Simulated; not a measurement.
# BBr2Cl (dibromo(chloro)borane): revPBE/6-31G(d) (spherical functions)

Aim: the vertical singlet–triplet gap of BBr2Cl (dibromo(chloro)borane) at revPBE/6-31G* (spherical functions), from 2 runs. 

Program for the calculation: unnamed code.

51 further runs of the same task are left out: 2 that didn't finish, 49 set aside as unsound or not needed.

**1. The molecule**

BBr2Cl: 4 atoms, total charge 0, spin state singlet. As SMILES, `ClB(Br)Br`. The shape is that of a PBE0-D4/def2-TZVP optimisation.

Bond lengths: Cl1–B2 1.732 Å, B2–Br3 1.899 Å, B2–Br4 1.899 Å. Angles: Cl1–B2–Br3 120.0°, Cl1–B2–Br4 120.0°, Br3–B2–Br4 119.9°.

**2. A single-point energy at revPBE/6-31G(d) (spherical functions)**

The input, job.yaml:

```yaml
crystal:
  periodic: [false, false, false]
  atoms:
    - {symbol: Cl, position_ang: [-0.203300, -1.644940, 0.633550]}
    - {symbol: B, position_ang: [-0.004820, -0.039040, 0.015030]}
    - {symbol: Br, position_ang: [1.283490, 1.123730, 0.785650]}
    - {symbol: Br, position_ang: [-1.075360, 0.560270, -1.434250]}
basis:
  gaussian: {orbitals: 6-31G_st_-spherical.json}
output: {orbitals: {seedname: orbitals}}
accuracy: high
hamiltonian: {xc: {name: revPBE}}
```

The basis set 6-31G* is read from a file made from the Basis Set Exchange's data (not shown).

Launch:

```sh
$ dft run job.yaml --threads 1 --pin off --max-ram 3480MiB --events-out events.jsonl --progress --plain --runs-dir runs
```

What it wrote:

```text
Warning: RAYON_NUM_THREADS=1 ignored (pool sized by the plan → 1); use --threads N
Functional definition: revPBE
  name "revPBE"
  parameter kappa = 1.245
  parameter beta = 0.06672455060314922
  exchange = pbe_x(kappa = kappa, mu = beta*pi^2/3)
  correlation = pbe_c(beta = beta)
1835 factors; integrals over basis functions are off by at most 4.1e-9 eV
mean field evaluation 1: about -153262.4546 eV, gradient 1.1e1 eV
mean field evaluation 2: about -153262.3473 eV, gradient 1.2e1 eV
mean field evaluation 4: about -153262.7694 eV, gradient 8.9e-1 eV
mean field evaluation 8: about -153262.7690 eV, gradient 1.3e-2 eV
mean field evaluation 16: about -153262.7690 eV, gradient 7.6e-7 eV
mean field -153262.76897087 eV, -5632.3028744435 hartree, gradient 1.7e-8 eV, S^2 0.000000; 0 other end points of the search recorded, 0 dependent functions left out
reference -153262.76897409 eV, -5632.3028745618 hartree; 46, 46 occupied and 50, 50 virtual orbitals, 1835 factors
Total energy: -153262.76897409 eV, -5632.3028745618 hartree
```

Run time: 8.4 s. Hardware: 1 thread of Arm Neoverse V1, shared host; peak memory 0.22 GiB.

**3. The triplet**

job.yaml, as its differences from that of step 2:

```diff
@@ -8,5 +8,10 @@
 basis:
-  gaussian: {orbitals: 6-31G_st_-spherical.json}
+  gaussian:
+    orbitals: 6-31G_st_-spherical.json
+magnetization:
+  spin_polarized: true
+  initial_magnetization: 2
+hamiltonian:
+  xc: {name: revPBE}
+accuracy: high
 output: {orbitals: {seedname: orbitals}}
-accuracy: high
-hamiltonian: {xc: {name: revPBE}}
```

The basis set 6-31G* is read from a file made from the Basis Set Exchange's data (not shown).

Launch:

```sh
$ dft run job.yaml --threads 1 --pin off --max-ram 3480MiB --events-out events.jsonl --progress --plain --runs-dir runs
```

What it wrote, shortened:

```text
Warning: RAYON_NUM_THREADS=1 ignored (pool sized by the plan → 1); use --threads N
[... 2 set-up lines as earlier in the session ...]
[...]
1835 factors; integrals over basis functions are off by at most 4.1e-9 eV
[...]
mean field -153258.30558386 eV, -5632.1388479963 hartree, gradient 1.7e-8 eV, S^2 2.003885; 9 other end points of the search recorded, 0 dependent functions left out
reference -153258.30558708 eV, -5632.1388481146 hartree; 47, 45 occupied and 49, 51 virtual orbitals, 1835 factors
Total energy: -153258.30558708 eV, -5632.1388481146 hartree
```

It took 51 s on 1 thread of Arm Neoverse V1, shared host; peak memory 0.29 GiB.

**4. Outcome**

Level: revPBE/6-31G* (spherical functions).

```
                                        quantity           value
                           singlet: total energy  -5632.30287 Eh
                            singlet: HOMO energy        -7.05 eV
                            singlet: LUMO energy        -2.69 eV
                          singlet: HOMO–LUMO gap         4.37 eV
                           triplet: total energy  -5632.13885 Eh
     triplet: HOMO energy (highest over α and β)        -2.56 eV
                                   triplet: ⟨S²⟩           2.004
vertical energy of the triplet above the singlet        4.463 eV
```

What this shows: At this shape the triplet lies 4.46 eV (103 kcal/mol) above the singlet.
